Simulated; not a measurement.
# GaBi2B: how the settings move a single-point run

Question: which choices in the input matter for GaBi2B? The cell is built on a prototype (ordering on zincblende) and needn't be the phase found in nature.

Method: reference: DFT, r2SCAN, plane waves, PAW.

**1. Starting point**

The structure is trigonal, space group R3m (No. 160). Conventional cell: a = 4.181 Å, b = 4.181 Å, c = 20.889 Å, α = 90.00°, β = 90.00°, γ = 120.00°. B (site symmetry 3m) is surrounded by 4 Bi at 2.39 to 2.52 Å. Ga (site symmetry 3m) is surrounded by 4 Bi at 2.66 to 2.74 Å. Bi (site symmetry 3m) has 3 B at 2.52 Å and 1 Ga at 2.74 Å as nearest neighbours. Bi (site symmetry 3m) has 1 B at 2.39 Å and 3 Ga at 2.66 Å as nearest neighbours.

As a file:

```cif
data_structure
_symmetry_space_group_name_H-M 'R3m:H'
_symmetry_Int_Tables_number 160
_cell_length_a 4.1807
_cell_length_b 4.1807
_cell_length_c 20.8893
_cell_angle_alpha 90.000
_cell_angle_beta 90.000
_cell_angle_gamma 120.000
_cell_volume 316.20
loop_
_atom_site_label
_atom_site_type_symbol
_atom_site_symmetry_multiplicity
_atom_site_Wyckoff_symbol
_atom_site_fract_x
_atom_site_fract_y
_atom_site_fract_z
_atom_site_occupancy
B1 B 3 a 0.00000 0.00000 0.00062 1
Ga1 Ga 3 a 0.33333 0.66667 0.16831 1
Bi1 Bi 3 a 0.33333 0.66667 0.29948 1
Bi2 Bi 3 a 0.00000 0.00000 0.11492 1
```

**2. Baseline**

input.yaml

```yaml
crystal:
  lattice:
    - [2.0903709356, 1.2068762223, 6.9631155675]
    - [-2.0903709356, 1.2068762223, 6.9631155675]
    - [0.0, -2.4137524447, 6.9631155674]
  atoms:
    - { symbol: B, position: [0.999377061, -0.000622939, -0.000622939] }
    - { symbol: Ga, position: [0.4983583249, 0.4983583249, 0.4983583249] }
    - { symbol: Bi, position: [0.3671854812, 0.3671854812, 0.3671854812] }
    - { symbol: Bi, position: [0.8850791331, 0.8850791331, 0.8850791331] }
kpoints:
  mp_grid: { grid: [6, 6, 6] }
hamiltonian:
  xc: r2scan
scf:
  occupations: { method: fermi_dirac, width: 0.02 }
  n_extra_bands: 5
output:
  forces: true
  stress: true
  eigenvalues: true
```

On the command line:

```bash
dft run input.yaml --threads 4 --pin off --max-ram 3686MiB --backend cpu --events-out ev --progress --plain --runs-dir out
```

The main lines of its log:

```text
[...]
Basis set: ecut = 500 eV, 2701 PW (Γ), FFT grids on a1−a3, a2−a3, a3, exchange–correlation on 128×128×216 points (64 copies of the dense FFT grid, shifted against one another)
[...]
k-points: 32 of 216 (time reversal used)
[...]
SCF iter   1: F=—  HF=-28766.875820 eV  |F-HF|=—  |Δ(HF+E_count)|=         —  Δρ=6.44e-3  dr2=4.97e-2  dr2_τ=3.42e-2  ethr=1.77e-3  ⟨swp⟩=6.5  Hψ=3859  notcnv=0
preconditioner: auto → LDOS  [insulator: Δε(μ)=0.085 eV  Ē_g=18.663 eV  σ=0.020 eV  W_gap=0.75  n_scr=28 (ndim 8)  ℏωp=24.5 eV  f_vac=0.044  D(μ)=0.72/eV (n_scr^D=2)  ε∞_Penn≈2.7  β→1.0]
SCF iter   2: F=—  HF=-28766.912513 eV  |F-HF|=—  |Δ(HF+E_count)|=   3.67e-2  Δρ=4.85e-3  dr2=2.67e-2  dr2_τ=7.04e-4  ethr=1.08e-4  ⟨swp⟩=4.0  Hψ=2171  notcnv=0  defer=23
[...]
SCF iter   6: F=—  HF=-28766.895613 eV  |F-HF|=—  |Δ(HF+E_count)|=   4.18e-7  Δρ=1.56e-5  dr2=3.21e-7  dr2_τ=1.31e-8  ethr=1.02e-8  ⟨swp⟩=2.0  Hψ=1611  notcnv=0  defer=23
SCF iter   7: F=-28766.895614 eV  HF=-28766.895614 eV  |F-HF|=2.25e-8  |Δ(HF+E_count)|=   8.41e-8  Δρ=4.85e-6  dr2=1.44e-8  dr2_τ=6.32e-10  ethr=2.17e-10  ⟨swp⟩=9.0  Hψ=4212  notcnv=0
[...]
SCF converged after 7 iterations
Free energy (F): -28766.895614 eV
[...]
E sigma→0 (E₀):  -28766.895003 eV
[...]
Fermi energy:    8.704881 eV
[...]
  P = ⅓ Tr σ = -0.0060 GPa (-0.060 kbar)
[...]
```

Run time: 7.9 s. Hardware: 4 threads of an Arm CPU, shared host; peak memory 0.61 GiB.

**3. Changing settings: mp_grid.grid [4, 4, 4]**

Changes to input.yaml since step 2:

```diff
@@ -11,3 +11,3 @@
 kpoints:
-  mp_grid: { grid: [6, 6, 6] }
+  mp_grid: { grid: [4, 4, 4] }
 hamiltonian:
```

On the command line:

```bash
dft run input.yaml --threads 4 --pin off --max-ram 3686MiB --backend cpu --events-out ev --progress --plain --runs-dir out
```

The log of the run (excerpt; [...] marks lines left out):

```text
Warning: RAYON_NUM_THREADS=4 ignored (pool sized by the plan → 4); use --threads N
[...]
scf.n_extra_bands = 5 over 23 filled bands (N_el = 46.0): the run solves 28 bands
[...]
Pseudopotentials: kind: paw
Pseudopotential: B, paw, valence charge 3, recommended cutoff 500 eV (meta_gga), B.paw
Pseudopotential: Ga, paw, valence charge 13, recommended cutoff 500 eV (meta_gga), Ga.paw
Pseudopotential: Bi, paw, valence charge 15, recommended cutoff 500 eV (meta_gga), Bi.paw
Functional definition: r2SCAN
[...]
Crystal: 4 atoms, lattice volume = 105.400 Å³
Basis set: ecut = 500 eV, 2701 PW (Γ), FFT grids on a1−a3, a2−a3, a3, exchange–correlation on 128×128×216 points (64 copies of the dense FFT grid, shifted against one another)
Bands: 28, of which v1, the nominal top of the filled ones, is band 23 counted from 1 (22 counted from 0)
Symmetry: 6 space group operations
Space group: R3m (ITA 160), of the structure as read, at distance tolerance 4.7e-5 Å
k-points: 13 of 64 (time reversal used)
[...]
SCF iter   1: F=—  HF=-28766.720881 eV  |F-HF|=—  |Δ(HF+E_count)|=         —  Δρ=5.86e-3  dr2=3.18e-2  dr2_τ=3.64e-2  ethr=1.77e-3  ⟨swp⟩=6.6  Hψ=1574  notcnv=0
[...]
SCF iter   7: F=-28766.744158 eV  HF=-28766.744158 eV  |F-HF|=6.86e-9  |Δ(HF+E_count)|=   8.15e-8  Δρ=5.34e-6  dr2=3.92e-8  dr2_τ=9.48e-10  ethr=2.17e-10  ⟨swp⟩=7.2  Hψ=1882  notcnv=0
[...]
SCF converged after 7 iterations
Free energy (F): -28766.744158 eV
[...]
E sigma→0 (E₀):  -28766.743395 eV
Entropy (-TS):   -0.001525 eV (-0.381 meV/atom)
Fermi energy:    8.617925 eV
[...]
--- Forces (eV/Å), atoms counted from 1 ---
  atom   1  B      0.00000000    -0.00000000     0.12153723
  atom   2  Ga    -0.00000000     0.00000000    -0.17640631
  atom   3  Bi     0.00000000     0.00000000    -0.18506787
  atom   4  Bi     0.00000000    -0.00000000     0.24006898
[...]
--- Stress (GPa, compression-positive) ---
        0.649468       0.000000       0.000000
        0.000000       0.649468       0.000000
        0.000000       0.000000       0.006852
  P = ⅓ Tr σ = 0.4353 GPa (4.353 kbar)
--- Band table (eV; the first three rows and the last of 13) ---
[...]
```

It took 4.4 s on 4 threads of an Arm CPU, shared host; peak memory 0.58 GiB.

Changing the k-point mesh moves the energy by +37.9 meV/atom, and the pressure goes from 0.0 to 0.4 GPa and the largest force goes from 0.00 to 0.24 eV/Å. The energy is not variational in the mesh, so the sign tells nothing. Cost: 4.4 s against 7.9 s.

**4. Changing settings: occupations.method methfessel_paxton, occupations.width 0.001**

Changes to input.yaml since step 2:

```diff
@@ -15,3 +15,3 @@
 scf:
-  occupations: { method: fermi_dirac, width: 0.02 }
+  occupations: { method: methfessel_paxton, width: 0.001 }
   n_extra_bands: 5
```

On the command line:

```bash
dft run input.yaml --threads 4 --pin off --max-ram 3686MiB --backend cpu --events-out ev --progress --plain --runs-dir out
```

The log of the run (excerpt; [...] marks lines left out):

```text
Warning: RAYON_NUM_THREADS=4 ignored (pool sized by the plan → 4); use --threads N
[...]
scf.n_extra_bands = 5 over 23 filled bands (N_el = 46.0): the run solves 28 bands
[...]
[... 5 set-up lines as earlier in the session ...]
[...]
Crystal: 4 atoms, lattice volume = 105.400 Å³
Basis set: ecut = 500 eV, 2701 PW (Γ), FFT grids on a1−a3, a2−a3, a3, exchange–correlation on 128×128×216 points (64 copies of the dense FFT grid, shifted against one another)
Bands: 28, of which v1, the nominal top of the filled ones, is band 23 counted from 1 (22 counted from 0)
[... 1 set-up line as earlier in the session ...]
[...]
SCF converged after 19 iterations
Stability not checked: this state was not tested for a lower state beside it, because cold or Methfessel-Paxton smearing, or corrected tetrahedra, fill the levels in a way that the test cannot read (fill_not_monotonic; see scf.lower_state_search)
Free energy (F): -28766.894904 eV
[...]
E sigma→0 (E₀):  -28766.894903 eV
Entropy (-TS):   -0.000004 eV (-0.001 meV/atom)
Fermi energy:    8.722049 eV
[...]
--- Forces (eV/Å), atoms counted from 1 ---
  atom   1  B      0.00000000    -0.00000000     0.00311147
  atom   2  Ga     0.00000000    -0.00000000     0.01531885
  atom   3  Bi    -0.00000000     0.00000000    -0.00176336
  atom   4  Bi     0.00000000     0.00000000    -0.01671951
[...]
--- Stress (GPa, compression-positive) ---
       -0.009148       0.000000       0.000000
        0.000000      -0.009148       0.000000
        0.000000       0.000000      -0.063703
  P = ⅓ Tr σ = -0.0273 GPa (-0.273 kbar)
--- Band table (eV; the first three rows and the last of 32) ---
[...]
```

Run time: 14 s. Hardware: 4 threads of an Arm CPU, shared host; peak memory 0.61 GiB.

Changing the smearing leaves the energy as it was (0.0 meV/atom). Cost: 19 SCF cycles against 7, 14 s against 7.9 s.

**5. Changed: ecutwfc 250**

Changes to input.yaml since step 2:

```diff
@@ -21 +21,3 @@
   eigenvalues: true
+basis:
+  ecutwfc: 250
```

On the command line:

```bash
dft run input.yaml --threads 4 --pin off --max-ram 3686MiB --backend cpu --events-out ev --progress --plain --runs-dir out
```

The log of the run (excerpt; [...] marks lines left out):

```text
Warning: basis.ecutwfc = 250 eV is below the records' recommended 500 eV, and the density's cutoff is lower with it unless basis.ecutrho_ratio is high enough to keep the records' density cutoff: compare with a run at a higher cutoff
Warning: RAYON_NUM_THREADS=4 ignored (pool sized by the plan → 4); use --threads N
[...]
scf.n_extra_bands = 5 over 23 filled bands (N_el = 46.0): the run solves 28 bands
[...]
[... 5 set-up lines as earlier in the session ...]
[...]
Crystal: 4 atoms, lattice volume = 105.400 Å³
Basis set: ecut = 250 eV, 965 PW (Γ), FFT grids on a1−a3, a2−a3, a3, exchange–correlation on 96×96×160 points (64 copies of the dense FFT grid, shifted against one another)
[...]
[... 1 set-up line as earlier in the session ...]
k-points: 32 of 216 (time reversal used)
[...]
SCF iter   1: F=—  HF=-28763.154757 eV  |F-HF|=—  |Δ(HF+E_count)|=         —  Δρ=1.04e-2  dr2=7.02e-2  dr2_τ=6.97e-2  ethr=1.77e-3  ⟨swp⟩=6.3  Hψ=3772  notcnv=0
[...]
SCF iter   8: F=-28763.099110 eV  HF=-28763.099110 eV  |F-HF|=1.82e-10  |Δ(HF+E_count)|=   5.73e-9  Δρ=1.68e-6  dr2=3.10e-9  dr2_τ=8.94e-11  ethr=2.17e-10  ⟨swp⟩=7.4  Hψ=3136  notcnv=0
[...]
SCF converged after 8 iterations
Free energy (F): -28763.099110 eV
[...]
E sigma→0 (E₀):  -28763.098181 eV
Entropy (-TS):   -0.001857 eV (-0.464 meV/atom)
Fermi energy:    8.729810 eV
[...]
--- Forces (eV/Å), atoms counted from 1 ---
  atom   1  B      0.00000000     0.00000000    -0.03084279
  atom   2  Ga     0.00000000    -0.00000000     0.00746395
  atom   3  Bi     0.00000000    -0.00000000     0.06430855
  atom   4  Bi     0.00000000     0.00000000    -0.04085610
[...]
--- Stress (GPa, compression-positive) ---
        0.300361       0.000000       0.000000
        0.000000       0.300361      -0.000000
        0.000000      -0.000000       0.485289
  P = ⅓ Tr σ = 0.3620 GPa (3.620 kbar)
--- Band table (eV; the first three rows and the last of 32) ---
[...]
```

It took 3 s on 4 threads of an Arm CPU, shared host; peak memory 0.42 GiB.

Changing the cutoff moves the energy by +949.1 meV/atom, and the pressure goes from 0.0 to 0.4 GPa and the largest force goes from 0.00 to 0.06 eV/Å. The lower cutoff gives the higher energy: the smaller basis describes the state less well. The log warns that the cutoff is under what these potentials recommend, so the shift is basis error. Cost: 8 SCF cycles against 7, 3 s against 7.9 s.

**6. Variant: occupations.width 0.5**

Changes to input.yaml since step 2:

```diff
@@ -15,3 +15,3 @@
 scf:
-  occupations: { method: fermi_dirac, width: 0.02 }
+  occupations: { method: fermi_dirac, width: 0.5 }
   n_extra_bands: 5
```

On the command line:

```bash
dft run input.yaml --threads 4 --pin off --max-ram 3686MiB --backend cpu --events-out ev --progress --plain --runs-dir out
```

The log of the run (excerpt; [...] marks lines left out):

```text
Warning: RAYON_NUM_THREADS=4 ignored (pool sized by the plan → 4); use --threads N
[...]
scf.n_extra_bands = 5 over 23 filled bands (N_el = 46.0): the run solves 28 bands
[...]
[... 5 set-up lines as earlier in the session ...]
[...]
Crystal: 4 atoms, lattice volume = 105.400 Å³
Basis set: ecut = 500 eV, 2701 PW (Γ), FFT grids on a1−a3, a2−a3, a3, exchange–correlation on 128×128×216 points (64 copies of the dense FFT grid, shifted against one another)
Bands: 28, of which v1, the nominal top of the filled ones, is band 23 counted from 1 (22 counted from 0)
[... 1 set-up line as earlier in the session ...]
[...]
SCF iter   1: F=—  HF=-28767.240087 eV  |F-HF|=—  |Δ(HF+E_count)|=         —  Δρ=5.66e-3  dr2=3.84e-2  dr2_τ=3.54e-2  ethr=1.77e-3  ⟨swp⟩=5.1  Hψ=3393  notcnv=0
[...]
SCF iter   7: F=-28767.258674 eV  HF=-28767.258674 eV  |F-HF|=1.40e-8  |Δ(HF+E_count)|=   4.03e-8  Δρ=3.70e-6  dr2=1.21e-8  dr2_τ=5.42e-10  ethr=2.17e-10  ⟨swp⟩=6.3  Hψ=4323  notcnv=0
[...]
SCF converged after 7 iterations
Free energy (F): -28767.258674 eV
[...]
E sigma→0 (E₀):  -28766.796101 eV
Entropy (-TS):   -0.925146 eV (-231.287 meV/atom)
Fermi energy:    8.707701 eV
[...]
--- Forces (eV/Å), atoms counted from 1 ---
  atom   1  B     -0.00000000    -0.00000000     0.08971582
  atom   2  Ga    -0.00000000     0.00000000    -0.22950210
  atom   3  Bi     0.00000000     0.00000000    -0.18008557
  atom   4  Bi    -0.00000000    -0.00000000     0.31985617
[...]
--- Stress (GPa, compression-positive) ---
        0.815709       0.000000       0.000000
        0.000000       0.815709      -0.000000
        0.000000      -0.000000       1.170132
  P = ⅓ Tr σ = 0.9338 GPa (9.338 kbar)
--- Band table (eV; the first three rows and the last of 32) ---
[...]
```

Wall time 8.9 s (4 threads of an Arm CPU, shared host); peak memory 0.61 GiB.

Changing the smearing moves the energy by +24.7 meV/atom (σ→0 values), and the pressure goes from 0.0 to 0.9 GPa and the largest force goes from 0.00 to 0.32 eV/Å.

**7. Changing settings: xc pbesol**

Changes to input.yaml since step 2:

```diff
@@ -13,3 +13,3 @@
 hamiltonian:
-  xc: r2scan
+  xc: pbesol
 scf:
```

On the command line:

```bash
dft run input.yaml --threads 4 --pin off --max-ram 3686MiB --backend cpu --events-out ev --progress --plain --runs-dir out
```

The log of the run (excerpt; [...] marks lines left out):

```text
Warning: RAYON_NUM_THREADS=4 ignored (pool sized by the plan → 4); use --threads N
[...]
scf.n_extra_bands = 5 over 23 filled bands (N_el = 46.0): the run solves 28 bands
[...]
[... 1 set-up line as earlier in the session ...]
Pseudopotential: B, paw, valence charge 3, recommended cutoff 420 eV (normal), B.paw
Pseudopotential: Ga, paw, valence charge 13, recommended cutoff 420 eV (normal), Ga.paw
Pseudopotential: Bi, paw, valence charge 15, recommended cutoff 420 eV (normal), Bi.paw
Functional definition: PBEsol
[...]
Crystal: 4 atoms, lattice volume = 105.400 Å³
Basis set: ecut = 420 eV, 2033 PW (Γ), FFT grids on a1−a3, a2−a3, a3, exchange–correlation on 60×60×100 points (8 copies of the dense FFT grid, shifted against one another)
Bands: 28, of which v1, the nominal top of the filled ones, is band 23 counted from 1 (22 counted from 0)
[... 1 set-up line as earlier in the session ...]
[...]
SCF iter   1: F=—  HF=-28377.652578 eV  |F-HF|=—  |Δ(HF+E_count)|=         —  Δρ=4.58e-3  dr2=4.03e-2  ethr=1.77e-3  ⟨swp⟩=6.4  Hψ=4092  notcnv=0
[...]
SCF iter   7: F=-28377.643258 eV  HF=-28377.643258 eV  |F-HF|=7.01e-9  |Δ(HF+E_count)|=   5.53e-8  Δρ=3.82e-6  dr2=1.77e-8  ethr=2.17e-10  ⟨swp⟩=8.8  Hψ=4155  notcnv=0
[...]
SCF converged after 7 iterations
Free energy (F): -28377.643258 eV
[...]
E sigma→0 (E₀):  -28377.642559 eV
Entropy (-TS):   -0.001398 eV (-0.349 meV/atom)
Fermi energy:    8.643239 eV
[...]
--- Forces (eV/Å), atoms counted from 1 ---
  atom   1  B     -0.00000000     0.00000000    -0.01387604
  atom   2  Ga     0.00000000     0.00000000    -0.10683366
  atom   3  Bi     0.00000000     0.00000000    -0.10040505
  atom   4  Bi    -0.00000000    -0.00000000     0.22106220
[...]
--- Stress (GPa, compression-positive) ---
       -0.937151       0.000000       0.000000
        0.000000      -0.937151      -0.000000
        0.000000      -0.000000      -0.522245
  P = ⅓ Tr σ = -0.7988 GPa (-7.988 kbar)
--- Band table (eV; the first three rows and the last of 32) ---
[...]
```

Wall time 2.8 s (4 threads of an Arm CPU, shared host); peak memory 0.41 GiB.

A change of functional puts the total energy on another scale; the pressure goes from 0.0 to -0.8 GPa and the largest force goes from 0.00 to 0.22 eV/Å. At this fixed cell a lower pressure means that this functional prefers a smaller volume than the reference. Cost: 2.8 s against 7.9 s.

**8. Side by side**

```
                                                             run     ending         energy change  pressure (GPa)  gap (eV)  force (eV/Å)  cycles   time
                                                       reference  converged                     0             0.0      0.00          0.00       7  7.9 s
                                       1: mp_grid.grid [4, 4, 4]  converged        +37.9 meV/atom             0.4      0.00          0.24       7  4.4 s
2: occupations.method methfessel_paxton, occupations.width 0.001  converged    0.0 meV/atom (σ→0)             0.0      0.00          0.02      19   14 s
                                                  3: ecutwfc 250  converged       +949.1 meV/atom             0.4      0.00          0.06       8    3 s
                                        4: occupations.width 0.5  converged  +24.7 meV/atom (σ→0)             0.9      0.00          0.32       7  8.9 s
                                                    5: xc pbesol  converged        not comparable            -0.8      0.00          0.22       7  2.8 s
```

Residual by cycle in the longest SCF loop of each run; runs are numbered as in the table. The quantity is the density residual dr2, in eV.

```
cycle  reference   run 1    run 2    run 3   run 4   run 5
    1     0.0497  0.0318     0.05   0.0702  0.0384  0.0403
    3     8.8e-4  9.4e-4    0.023  0.00345  9.6e-4  5.0e-4
    4     5.2e-5  1.1e-4   0.0188   8.5e-5  4.5e-5  7.6e-5
    6     3.2e-7  9.5e-7  0.00554   9.3e-7  5.2e-7  1.5e-7
    8          -       -  0.00135   3.1e-9       -       -
    9          -       -  0.00105        -       -       -
   11          -       -   1.6e-4        -       -       -
   12          -       -   9.5e-5        -       -       -
   14          -       -   5.5e-5        -       -       -
   16          -       -   7.4e-6        -       -       -
   17          -       -   9.1e-7        -       -       -
   19          -       -   4.6e-8        -       -       -
```

**Reading.** Run 3 ran under the cutoff that the potentials recommend, as the log warns, so basis error is mixed into its values, and swamps them where the cutoff is far short. Of the variants the dearest is «occupations.method methfessel_paxton, occupations.width 0.001» (14 s), the cheapest «xc pbesol» (2.8 s), on a shared host.
